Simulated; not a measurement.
**MoRh: one candidate of a structure search**

Aim: relax a trial structure of MoRh and see where it ends.

Method: DFT PBE, scalar-relativistic, plane waves, PAW.

**1. The starting structure**

It takes space group P6mm (No. 183, hexagonal). Conventional cell: a = 3.323 Å, b = 3.323 Å, c = 3.819 Å, α = 90.00°, β = 90.00°, γ = 120.00°. Around Mo (site symmetry 6mm) lie 1 Rh at 1.68 Å. Rh (site symmetry 6mm) is surrounded by 1 Mo at 1.68 Å.

As a file:

```cif
data_structure
_symmetry_space_group_name_H-M 'P6mm'
_symmetry_Int_Tables_number 183
_cell_length_a 3.3228
_cell_length_b 3.3228
_cell_length_c 3.8185
_cell_angle_alpha 90.000
_cell_angle_beta 90.000
_cell_angle_gamma 120.000
_cell_volume 36.51
loop_
_atom_site_label
_atom_site_type_symbol
_atom_site_symmetry_multiplicity
_atom_site_Wyckoff_symbol
_atom_site_fract_x
_atom_site_fract_y
_atom_site_fract_z
_atom_site_occupancy
Mo1 Mo 1 a 0.00000 0.00000 0.52340 1
Rh1 Rh 1 a 0.00000 0.00000 0.08448 1
```

Recipe of the guess: random cell by space group and Wyckoff sites (P6mm, No. 183). Lengths come from tabulated atomic sizes and are only a guess.

**2. The guess as it stands, on a coarse mesh**

input.yaml reads:

```yaml
crystal:
  lattice:
    - [3.32279484, 0.0, 0.0]
    - [-1.66139742, 2.87762475, 0.0]
    - [0.0, 0.0, 3.81854531]
  atoms:
    - { symbol: Mo, position: [0.0, 0.0, 0.52340074] }
    - { symbol: Rh, position: [0.0, 0.0, 0.08447585] }
basis:
  ecutwfc: 420
kpoints:
  mp_grid: { grid: [6, 6, 4] }
hamiltonian:
  xc: pbe
scf:
  occupations: { method: gaussian, width: 0.1 }
  lower_state_search: "off"
output:
  forces: true
  stress: true
  eigenvalues: true
```

On the command line:

```
dft run input.yaml --threads 1 --pin off --max-ram 2560MiB --backend cpu --events-out ev --progress --plain --runs-dir out
```

Output, shortened:

```text
Warning: RAYON_NUM_THREADS=1 ignored (pool sized by the plan → 1); use --threads N
[...]
Pseudopotentials: kind: paw
Pseudopotential: Mo, paw, valence charge 14, recommended cutoff 420 eV (normal), Mo.paw
Pseudopotential: Rh, paw, valence charge 17, recommended cutoff 420 eV (normal), Rh.paw
Functional definition: PBE
[...]
Crystal: 2 atoms, lattice volume = 36.512 Å³
Basis set: ecut = 420 eV, 709 PW (Γ), exchange–correlation on 48×48×54 points (8 copies of the dense FFT grid, shifted against one another)
Bands: 20, of which v1, the nominal top of the filled ones, is band 16 counted from 1 (15 counted from 0)
Symmetry: 12 space group operations
Space group: P6mm (ITA 183), of the structure as read, at distance tolerance 3.3e-5 Å
k-points: 21 of 144 (time reversal used)
[...]
SCF iter   1: F=—  HF=-11348.233017 eV  |F-HF|=—  |Δ(HF+E_count)|=         —  Δρ=6.29e-2  dr2=8.63e-1  ethr=1.77e-3  ⟨swp⟩=6.0  Hψ=2168  notcnv=0
[...]
SCF iter   7: F=-11348.018652 eV  HF=-11348.018652 eV  |F-HF|=3.62e-8  |Δ(HF+E_count)|=   2.47e-7  Δρ=1.58e-5  dr2=3.53e-8  ethr=3.23e-10  ⟨swp⟩=6.0  Hψ=2091  notcnv=0
[...]
SCF converged after 7 iterations
Free energy (F): -11348.018652 eV
[...]
E sigma→0 (E₀):  -11348.014791 eV
Entropy (-TS):   -0.007723 eV (-3.861 meV/atom)
Fermi energy:    17.246500 eV
[...]
--- Forces (eV/Å), atoms counted from 1 ---
  atom   1  Mo     0.00000000     0.00000000    30.37049191
  atom   2  Rh     0.00000000     0.00000000   -30.37046656
[...]
--- Stress (GPa, compression-positive) ---
      -21.153212      -0.000000       0.000000
        0.000000     -21.153212      -0.000000
        0.000000      -0.000000     347.791544
  P = ⅓ Tr σ = 101.8284 GPa (1018.284 kbar)
--- Band table (eV; the first three rows and the last of 21) ---
  k-point 0: bands = ["-63.8403", "-45.1887", "-34.4722", "-30.8973", "-30.8973", "-18.2825", "-18.2825", "-17.6502", "7.5465", "8.9287", "8.9287", "11.0117", "12.6869", "12.6869", "17.5507", "17.5507", "17.8298", "21.5143", "22.7916", "22.7916"]
[...]
```

It took 2.8 s on 1 thread of AMD EPYC (Zen 3), shared host; peak memory 0.32 GiB.

Read-out: pressure 101.8 GPa, largest force 30.37 eV/Å, gap on this mesh none (metal). A cheap, loose relaxation comes first.

**3. Coarse relaxation**

input.yaml, as its differences from that of step 2:

```diff
@@ -21 +21,6 @@
   eigenvalues: true
+relax:
+  adjacent_minimum: "off"
+  f_tol: 0.04
+  max_steps: 70
+  cell: { stress_tol: 0.4 }
```

On the command line:

```
dft run input.yaml --threads 1 --pin off --max-ram 2560MiB --backend cpu --events-out ev --progress --plain --runs-dir out
```

Output:

```text
Warning: RAYON_NUM_THREADS=1 ignored (pool sized by the plan → 1); use --threads N
Engine: dft, x86_64-unknown-linux-gnu
[... 4 set-up lines as earlier in the session ...]
  parameter kappa = 0.804
  parameter beta = 0.06672455060314922
  exchange = pbe_x(kappa = kappa, mu = beta*pi^2/3)
  correlation = pbe_c(beta = beta)
Crystal: 2 atoms, lattice volume = 36.512 Å³
Basis set: ecut = 420 eV, 709 PW (Γ), exchange–correlation on 48×48×54 points (8 copies of the dense FFT grid, shifted against one another)
Bands: 20, of which v1, the nominal top of the filled ones, is band 16 counted from 1 (15 counted from 0)
[... 2 set-up lines as earlier in the session ...]
k-points: 21 of 144 (time reversal used)
Non-local potential: Mo, projectors of the file, l = 0: 3, l = 1: 2, l = 2: 2, l = 3: 1
Non-local potential: Rh, projectors of the file, l = 0: 3, l = 1: 2, l = 2: 2, l = 3: 1
PAW form: soft (Blöchl's): semilocal exchange-correlation on the pseudo side does not see the compensation charge
PAW one-centre angular grid: Mo, 590 points (default); XC on 64 Gauss nodes
PAW one-centre angular grid: Rh, 590 points (default); XC on 64 Gauss nodes
Initial density: superposition of atomic densities (neutral atoms: chi_scale 0, normalization atom), corrected by the library's trained network
Initial wavefunctions: pseudopotential atomic-orbital guess
Functional: x = pbe(κ = 0.804, μ = 0.2195149727645171), c = pbe(β = 0.06672455060314922)
SCF iter   1: F=—  HF=-11348.233017 eV  |F-HF|=—  |Δ(HF+E_count)|=         —  Δρ=6.29e-2  dr2=8.63e-1  ethr=1.77e-3  ⟨swp⟩=6.0  Hψ=2168  notcnv=0
preconditioner: auto → none  [metal: Δε(μ)=0.080 eV  Ē_g=7.436 eV  σ=0.100 eV  W_gap=0.41  n_scr=8 (ndim 8)  ℏωp=23.8 eV  f_vac=0.000  D(μ)=1.70/eV (n_scr^D=20)  sad-step TF]
SCF iter   2: F=—  HF=-11348.122660 eV  |F-HF|=—  |Δ(HF+E_count)|=   1.10e-1  Δρ=3.48e-2  dr2=4.51e-1  ethr=1.77e-3  ⟨swp⟩=2.0  Hψ=665  notcnv=0  defer=10
SCF iter   3: F=—  HF=-11348.018933 eV  |F-HF|=—  |Δ(HF+E_count)|=   1.04e-1  Δρ=4.10e-3  dr2=4.12e-3  ethr=1.46e-3  ⟨swp⟩=2.3  Hψ=680  notcnv=0  defer=10
SCF iter   4: F=—  HF=-11348.019286 eV  |F-HF|=—  |Δ(HF+E_count)|=   3.52e-4  Δρ=2.15e-3  dr2=2.65e-3  ethr=1.33e-5  ⟨swp⟩=2.2  Hψ=881  notcnv=0  defer=9
SCF iter   5: F=—  HF=-11348.018590 eV  |F-HF|=—  |Δ(HF+E_count)|=   6.96e-4  Δρ=5.15e-4  dr2=6.31e-5  ethr=8.54e-6  ⟨swp⟩=2.0  Hψ=588  notcnv=0  defer=9
SCF iter   6: F=—  HF=-11348.018652 eV  |F-HF|=—  |Δ(HF+E_count)|=   6.22e-5  Δρ=1.05e-4  dr2=2.83e-6  ethr=2.04e-7  ⟨swp⟩=2.0  Hψ=600  notcnv=0  defer=9
SCF iter   7: F=-11348.018652 eV  HF=-11348.018652 eV  |F-HF|=3.62e-8  |Δ(HF+E_count)|=   2.48e-7  Δρ=1.58e-5  dr2=3.53e-8  ethr=3.23e-10  ⟨swp⟩=6.1  Hψ=2084  notcnv=0
SCF 1 converged in 7 iterations: F = -11348.018652 eV  dr2 = 3.53e-8
relax step   1: F+E_penalty+E_count = -11348.01865233 eV  Δ(F+E_penalty+E_count) = +0.000e0 eV  max|allowed force component| = 3.037e1 eV/Å  Δτ_max = 0.0000 Å  P = +101.828 GPa  Ω = 36.512 Å³  (7 SCF iters, dr2 threshold 1.00e-7 eV, accepted)
Crystal: 2 atoms, lattice volume = 37.943 Å³
Basis set: ecut = 420 eV, 745 PW (Γ), exchange–correlation on 48×48×54 points (8 copies of the dense FFT grid, shifted against one another)
Initial density: handed on by an earlier stage of this run
Initial wavefunctions: those handed on with the density
SCF iter   1: F=—  HF=-11353.481003 eV  |F-HF|=—  |Δ(HF+E_count)|=         —  Δρ=6.22e-2  dr2=1.28e0  ethr=3.10e-3  ⟨swp⟩=5.9  Hψ=1950  notcnv=0
preconditioner: auto → none  [metal: Δε(μ)=0.052 eV  Ē_g=6.261 eV  σ=0.100 eV  W_gap=0.28  n_scr=8 (ndim 8)  ℏωp=23.3 eV  f_vac=0.000  D(μ)=2.11/eV (n_scr^D=22)]
SCF iter   2: F=—  HF=-11353.266168 eV  |F-HF|=—  |Δ(HF+E_count)|=   2.15e-1  Δρ=1.77e-2  dr2=1.49e-1  ethr=3.10e-3  ⟨swp⟩=2.8  Hψ=849  notcnv=0  defer=10
SCF iter   3: F=—  HF=-11353.247084 eV  |F-HF|=—  |Δ(HF+E_count)|=   1.91e-2  Δρ=8.92e-3  dr2=2.52e-2  ethr=4.80e-4  ⟨swp⟩=2.0  Hψ=673  notcnv=0  defer=10
SCF iter   4: F=—  HF=-11353.245255 eV  |F-HF|=—  |Δ(HF+E_count)|=   1.83e-3  Δρ=1.97e-3  dr2=4.21e-4  ethr=8.13e-5  ⟨swp⟩=2.0  Hψ=568  notcnv=0  defer=10
SCF iter   5: F=—  HF=-11353.245635 eV  |F-HF|=—  |Δ(HF+E_count)|=   3.79e-4  Δρ=5.58e-4  dr2=1.35e-4  ethr=1.36e-6  ⟨swp⟩=2.0  Hψ=685  notcnv=0  defer=10
SCF iter   6: F=—  HF=-11353.245797 eV  |F-HF|=—  |Δ(HF+E_count)|=   1.63e-4  Δρ=1.13e-4  dr2=5.79e-6  ethr=4.36e-7  ⟨swp⟩=1.0  Hψ=420  notcnv=0  defer=10
SCF iter   7: F=—  HF=-11353.245797 eV  |F-HF|=—  |Δ(HF+E_count)|=   1.69e-7  Δρ=2.49e-5  dr2=2.17e-7  ethr=1.87e-8  ⟨swp⟩=2.2  Hψ=537  notcnv=0  defer=10
SCF iter   8: F=-11353.245797 eV  HF=-11353.245797 eV  |F-HF|=1.05e-8  |Δ(HF+E_count)|=   4.61e-8  Δρ=7.28e-6  dr2=1.52e-8  ethr=6.45e-10  ⟨swp⟩=6.7  Hψ=1657  notcnv=0
SCF 2 converged in 8 iterations: F = -11353.245797 eV  dr2 = 1.52e-8
relax step   2: F+E_penalty+E_count = -11353.24579713 eV  Δ(F+E_penalty+E_count) = -5.227e0 eV  max|allowed force component| = 2.005e0 eV/Å  Δτ_max = 0.1005 Å  P = +33.917 GPa  Ω = 37.943 Å³  energy of the carried Pulay correction = -1.566e-3 eV  (8 SCF iters, dr2 threshold 2.00e-7 eV, accepted)
Crystal: 2 atoms, lattice volume = 35.734 Å³
iter 1 solved again at ethr=4.11e-4 eV; its pass at ethr=3.10e-3 eV (dr2=1.27e-1 eV) is discarded
SCF iter   1: F=—  HF=-11355.038988 eV  |F-HF|=—  |Δ(HF+E_count)|=         —  Δρ=1.78e-2  dr2=1.28e-1  ethr=4.11e-4  ⟨swp⟩=1.0  Hψ=2540  notcnv=0
preconditioner: auto → none  [metal: Δε(μ)=0.073 eV  Ē_g=5.831 eV  σ=0.100 eV  W_gap=0.39  n_scr=8 (ndim 8)  ℏωp=24.1 eV  f_vac=0.000  D(μ)=1.71/eV (n_scr^D=20)]
SCF iter   2: F=—  HF=-11355.013023 eV  |F-HF|=—  |Δ(HF+E_count)|=   2.60e-2  Δρ=3.86e-3  dr2=3.75e-3  ethr=4.11e-4  ⟨swp⟩=2.2  Hψ=689  notcnv=0
SCF iter   3: F=—  HF=-11355.012831 eV  |F-HF|=—  |Δ(HF+E_count)|=   1.92e-4  Δρ=1.43e-3  dr2=3.94e-4  ethr=1.21e-5  ⟨swp⟩=1.2  Hψ=497  notcnv=0
SCF iter   4: F=—  HF=-11355.012894 eV  |F-HF|=—  |Δ(HF+E_count)|=   6.29e-5  Δρ=3.17e-4  dr2=4.46e-5  ethr=1.27e-6  ⟨swp⟩=2.2  Hψ=606  notcnv=0
SCF iter   5: F=—  HF=-11355.013073 eV  |F-HF|=—  |Δ(HF+E_count)|=   1.79e-4  Δρ=1.28e-4  dr2=4.24e-6  ethr=1.44e-7  ⟨swp⟩=2.0  Hψ=603  notcnv=0
SCF iter   6: F=-11355.013073 eV  HF=-11355.013073 eV  |F-HF|=7.19e-9  |Δ(HF+E_count)|=   5.59e-7  Δρ=2.60e-5  dr2=1.18e-7  ethr=6.45e-10  ⟨swp⟩=3.5  Hψ=1817  notcnv=0
SCF 3 converged in 6 iterations: F = -11355.013073 eV  dr2 = 1.18e-7
relax step   3: F+E_penalty+E_count = -11355.01307349 eV  Δ(F+E_penalty+E_count) = -1.767e0 eV  max|allowed force component| = 1.395e0 eV/Å  Δτ_max = 0.0006 Å  P = +21.027 GPa  Ω = 35.734 Å³  energy of the carried Pulay correction = +8.774e-4 eV  (6 SCF iters, dr2 threshold 2.00e-7 eV, accepted)
[... from here on, the SCF cycles and remarks between the steps are left out ...]
relax step   4: F+E_penalty+E_count = -11356.29657236 eV  Δ(F+E_penalty+E_count) = -1.283e0 eV  max|allowed force component| = 6.705e-1 eV/Å  Δτ_max = 0.0012 Å  P = +10.422 GPa  Ω = 34.634 Å³  energy of the carried Pulay correction = +2.151e-3 eV  (8 SCF iters, dr2 threshold 2.00e-7 eV, accepted)
relax step   5: F+E_penalty+E_count = -11357.23227472 eV  Δ(F+E_penalty+E_count) = -9.357e-1 eV  max|allowed force component| = 3.642e-1 eV/Å  Δτ_max = 0.0015 Å  P = +4.160 GPa  Ω = 33.183 Å³  energy of the carried Pulay correction = +3.893e-3 eV  (7 SCF iters, dr2 threshold 2.00e-7 eV, accepted)
relax step   6: F+E_penalty+E_count = -11357.59072876 eV  Δ(F+E_penalty+E_count) = -3.585e-1 eV  max|allowed force component| = 9.139e-2 eV/Å  Δτ_max = 0.0036 Å  P = +11.556 GPa  Ω = 30.662 Å³  energy of the carried Pulay correction = +7.098e-3 eV  (7 SCF iters, dr2 threshold 2.00e-7 eV, accepted)
relax step   7: F+E_penalty+E_count = -11357.59343267 eV  Δ(F+E_penalty+E_count) = -2.704e-3 eV  max|allowed force component| = 6.712e-2 eV/Å  Δτ_max = 0.0041 Å  P = -9.154 GPa  Ω = 33.115 Å³  energy of the carried Pulay correction = +3.976e-3 eV  (7 SCF iters, dr2 threshold 2.00e-7 eV, accepted)
relax step   8: F+E_penalty+E_count = -11357.64071401 eV  Δ(F+E_penalty+E_count) = -4.728e-2 eV  max|allowed force component| = 3.076e-3 eV/Å  Δτ_max = 0.0127 Å  P = +0.240 GPa  Ω = 31.932 Å³  energy of the carried Pulay correction = +5.454e-3 eV  (6 SCF iters, dr2 threshold 2.00e-7 eV, accepted)
relax step   9: F+E_penalty+E_count = -11357.64074096 eV  Δ(F+E_penalty+E_count) = -2.695e-5 eV  max|allowed force component| = 1.246e-4 eV/Å  Δτ_max = 0.0016 Å  P = +0.002 GPa  Ω = 31.954 Å³  energy of the carried Pulay correction = +5.426e-3 eV  (6 SCF iters, dr2 threshold 2.00e-7 eV, accepted)
relax step  10: F+E_penalty+E_count = -11357.71851961 eV  Δ(F+E_penalty+E_count) = -7.778e-2 eV  max|allowed force component| = 3.613e-4 eV/Å  Δτ_max = 0.0000 Å  P = +2.954 GPa  Ω = 31.954 Å³  stress off target by 8.71e0 GPa  SCF on the basis re-selected at this cell (its energy is not comparable with the rows above)  (6 SCF iters)
relax step  11: F+E_penalty+E_count = -11357.72184566 eV  Δ(F+E_penalty+E_count) = -3.326e-3 eV  max|allowed force component| = 2.207e-1 eV/Å  Δτ_max = 0.0450 Å  P = +0.983 GPa  Ω = 32.321 Å³  energy of the carried Pulay correction = -2.618e-4 eV  (6 SCF iters, dr2 threshold 2.00e-7 eV, accepted)
relax step  12: F+E_penalty+E_count = -11357.72885718 eV  Δ(F+E_penalty+E_count) = -7.012e-3 eV  max|allowed force component| = 3.464e-2 eV/Å  Δτ_max = 0.0290 Å  P = +0.078 GPa  Ω = 32.299 Å³  energy of the carried Pulay correction = -2.352e-4 eV  (7 SCF iters, dr2 threshold 2.00e-7 eV, accepted)
relax step  13: F+E_penalty+E_count = -11357.72924531 eV  Δ(F+E_penalty+E_count) = -3.881e-4 eV  max|allowed force component| = 2.293e-2 eV/Å  Δτ_max = 0.0048 Å  P = +0.126 GPa  Ω = 32.275 Å³  energy of the carried Pulay correction = -2.264e-4 eV  (6 SCF iters, dr2 threshold 2.00e-7 eV, accepted)
relax step  14: F+E_penalty+E_count = -11357.72956936 eV  Δ(F+E_penalty+E_count) = -3.241e-4 eV  max|allowed force component| = 1.011e-3 eV/Å  Δτ_max = 0.0115 Å  P = +0.053 GPa  Ω = 32.271 Å³  energy of the carried Pulay correction = -2.264e-4 eV  (6 SCF iters, dr2 threshold 2.00e-7 eV, accepted)
iter 1 solved again at ethr=9.23e-8 eV; its pass at ethr=3.10e-3 eV (dr2=2.86e-5 eV) is discarded
SCF iter   1: F=—  HF=-11357.729779 eV  |F-HF|=—  |Δ(HF+E_count)|=         —  Δρ=1.55e-4  dr2=3.81e-7  ethr=9.23e-8  ⟨swp⟩=3.0  Hψ=2801  notcnv=0
preconditioner: auto → Kerker (q_TF=auto, 2.710 Å⁻¹)  [metal: Δε(μ)=0.057 eV  Ē_g=5.347 eV  σ=0.100 eV  W_gap=0.31  n_scr=10 (ndim 8)  ℏωp=25.3 eV  f_vac=0.000  D(μ)=2.37/eV (n_scr^D=22)]
SCF iter   2: F=—  HF=-11357.729793 eV  |F-HF|=—  |Δ(HF+E_count)|=   1.36e-5  Δρ=7.78e-5  dr2=1.07e-7  ethr=1.23e-9  ⟨swp⟩=1.9  Hψ=616  notcnv=0
SCF iter   3: F=—  HF=-11357.729797 eV  |F-HF|=—  |Δ(HF+E_count)|=   4.44e-6  Δρ=7.30e-6  dr2=4.88e-9  ethr=3.45e-10  ⟨swp⟩=2.5  Hψ=756  notcnv=0
iter 4 did not close the SCF: its close was put off for the readings that it lacked (scf_convergence_deferred on its scf_iter line)
SCF iter   4: F=-11357.729797 eV  HF=-11357.729797 eV  |F-HF|=2.36e-11  |Δ(HF+E_count)|=   3.25e-8  Δρ=9.53e-7  dr2=2.31e-10  ethr=1.57e-11  ⟨swp⟩=1.0  Hψ=420  notcnv=0
iter 5 did not close the SCF: its close was put off for the readings that it lacked (scf_convergence_deferred on its scf_iter line)
SCF iter   5: F=-11357.729797 eV  HF=-11357.729797 eV  |F-HF|=2.55e-11  |Δ(HF+E_count)|=  5.64e-11  Δρ=3.03e-7  dr2=3.63e-11  ethr=1.00e-12  ⟨swp⟩=2.0  Hψ=691  notcnv=0
SCF iter   6: F=-11357.729797 eV  HF=-11357.729797 eV  |F-HF|=1.82e-12  |Δ(HF+E_count)|=  5.46e-12  Δρ=8.39e-8  dr2=3.54e-12  ethr=1.00e-12  ⟨swp⟩=2.0  Hψ=1075  notcnv=0
SCF 15 converged in 6 iterations: F = -11357.729797 eV  dr2 = 3.54e-12
relax step  15: F+E_penalty+E_count = -11357.72979721 eV  Δ(F+E_penalty+E_count) = -2.278e-4 eV  max|allowed force component| = 8.967e-4 eV/Å  Δτ_max = 0.0000 Å  P = +0.047 GPa  Ω = 32.271 Å³  stress off target by 1.46e-1 GPa  SCF on the basis re-selected at this cell (its energy is not comparable with the rows above)  (6 SCF iters)
basis re-selected at this cell: Δ(F+E_penalty+E_count) = -2.278e-4 eV, ΔP = -0.005 GPa vs the last step (what re-selecting the basis moved, of the pressure what is left beyond the Pulay correction that the steps carried, after the strain that the cell walked since its last selection, with what the two solves' SCF thresholds leave and, on support functions, any second-order correction that the steps lacked; it is no measure of the basis error at this ecutwfc). This SCF's stress stands 1.46e-1 GPa from its target on what of the cell is left free (relax.cell.stress_tol is 4.00e-1 GPa) and its largest allowed force component is 8.97e-4 eV/Å (relax.f_tol is 4.00e-2 eV/Å): within both
SCF converged after 6 iterations
Free energy (F): -11357.729797 eV
Harris-Foulkes:  -11357.729797 eV  (|F-HF|=1.82e-12)
Internal energy: -11357.717972 eV  (E = F + TS)
E sigma→0 (E₀):  -11357.723885 eV
Entropy (-TS):   -0.011825 eV (-5.912 meV/atom)
Fermi energy:    19.497134 eV
--- Per-component energies (eV) ---
  E_band       = -207.734036
  E_kinetic    = 1015.366102
  E_local      = -2710.793959  (includes V_loc(G=0)·N_el)
  E_nonlocal   = 501.038497
  E_hartree    = 955.099115
  E_xc         = -404.344340
  E_vxc        = -506.158161  (∫ρ·V_xc dr)
  E_paw        = -6789.683895  (= ΣΔE_a)
  E_vpaw       = -417.385651  (= ΣTr[D̂ρ^β])
  E_aug_tail   = 0.000911  (compensation charges beyond the density's cutoff)
  E_ewald      = -3924.400403
  E_smearing   = -0.011825  (= −TS)
  E_closure    = -0.000000  (closes the sum)
  Σ components = -11357.729797   (vs F -11357.729797, Δ=0.00e0)
--- Forces (eV/Å), atoms counted from 1 ---
  atom   1  Mo    -0.00000000     0.00000000     0.00089665
  atom   2  Rh     0.00000000    -0.00000000    -0.00089667
  max |Σ_I F_I| component: 1.26e-8 eV/Å
--- Stress (GPa, compression-positive) ---
       -0.001925       0.000000       0.000000
        0.000000      -0.001925       0.000000
        0.000000       0.000000       0.145697
  P = ⅓ Tr σ = 0.0473 GPa (0.473 kbar)
--- Band table (eV; the first three rows and the last of 21) ---
  k-point 0: bands = ["-58.9712", "-41.7992", "-27.2491", "-26.5088", "-26.5088", "-15.9404", "-15.1853", "-15.1853", "12.4073", "14.2164", "15.6830", "17.2256", "17.2256", "17.9172", "17.9172", "18.8000", "18.8000", "19.7264", "22.3502", "22.3502"]
  k-point 1: bands = ["-58.9711", "-41.8015", "-27.2276", "-26.5086", "-26.5086", "-15.9941", "-15.1861", "-15.1861", "12.8879", "14.8414", "15.1259", "17.2803", "17.2803", "18.2041", "18.2041", "18.7235", "18.7235", "19.0240", "21.8238", "21.8238"]
  k-point 2: bands = ["-58.9710", "-41.8038", "-27.2060", "-26.5085", "-26.5085", "-16.0476", "-15.1870", "-15.1870", "13.8839", "13.9696", "16.5283", "17.2244", "17.3410", "17.3410", "18.5835", "18.5835", "18.6412", "18.6412", "21.2204", "21.2204"]
  k-point 20: bands = ["-58.9145", "-41.5912", "-27.1444", "-26.7956", "-26.7956", "-16.0200", "-16.0200", "-15.8388", "16.0041", "16.0041", "16.1875", "16.1875", "17.6591", "18.6396", "18.6396", "18.7517", "18.7517", "19.5187", "26.9130", "28.0564"]
--- Relaxed structure (13 steps of the walk, 13 accepted, 2 SCFs on fresh bases) ---
  F+E_penalty+E_count = -11357.72979721 eV   max|allowed force component| = 8.967e-4 eV/Å   (the final SCF, on the basis selected at the relaxed cell)
  cell:  # Å, volume = 32.2714 Å³
    - [2.7712440202985893, 5.14399890227791e-34, 1.2929214155095637e-121]
    - [-1.3856220101492946, 2.3999677216642965, 8.700847121898311e-37]
    - [1.4858211954461303e-121, 1.154583446321137e-36, 4.852186672626176]
  atoms:
    - { symbol: Mo, position: [2.7232977527762168e-39, 5.4465955055524335e-39, 0.5538182370997123] }
    - { symbol: Rh, position: [-2.7232977527762168e-39, -5.4465955055524335e-39, 0.054058352900287876] }
```

Run time: 40 s. Hardware: 1 thread of AMD EPYC (Zen 3), shared host; peak memory 0.34 GiB.

The steps of the relaxation:

```
step  E - E(step 1) (eV/cell)  largest force component (eV/Å)  pressure (GPa)  volume (Å³)
   1                   0.0000                         30.3705          101.83        36.51
   2                  -5.2271                          2.0046           33.92        37.94
   3                  -6.9944                          1.3952           21.03        35.73
   4                  -8.2779                          0.6705           10.42        34.63
   5                  -9.2136                          0.3642            4.16        33.18
   6                  -9.5721                          0.0914           11.56        30.66
   7                  -9.5748                          0.0671           -9.15        33.12
   8                  -9.6221                          0.0031            0.24        31.93
   9                  -9.6221                          0.0001            0.00        31.95
  10                  -9.6999                          0.0004            2.95        31.95
  11                  -9.7032                          0.2207            0.98        32.32
  12                  -9.7102                          0.0346            0.08        32.30
  13                  -9.7106                          0.0229            0.13        32.27
  14                  -9.7109                          0.0010            0.05        32.27
  15                  -9.7111                          0.0009            0.05        32.27
```

Step 1 is the start. Steps 10, 15 each repeat the geometry before them on a plane-wave basis chosen anew, so the energy can jump there without any move.

|  | before | after | change |
| --- | --- | --- | --- |
| a (Å) | 3.323 | 2.771 | -16.6 % |
| b (Å) | 3.323 | 2.771 | -16.6 % |
| c (Å) | 3.819 | 4.852 | +27.1 % |
| volume (Å³/atom) | 18.26 | 16.14 | -11.6 % |
| shortest distance (Å) | 1.676 | 2.425 | +44.7 % |
| space group (0.01 Å) | P6mm | P6/mmm | changed |

The run keeps the 12 symmetry operations of the start, so it could not have lowered the symmetry.

[end of part 1 of 2]
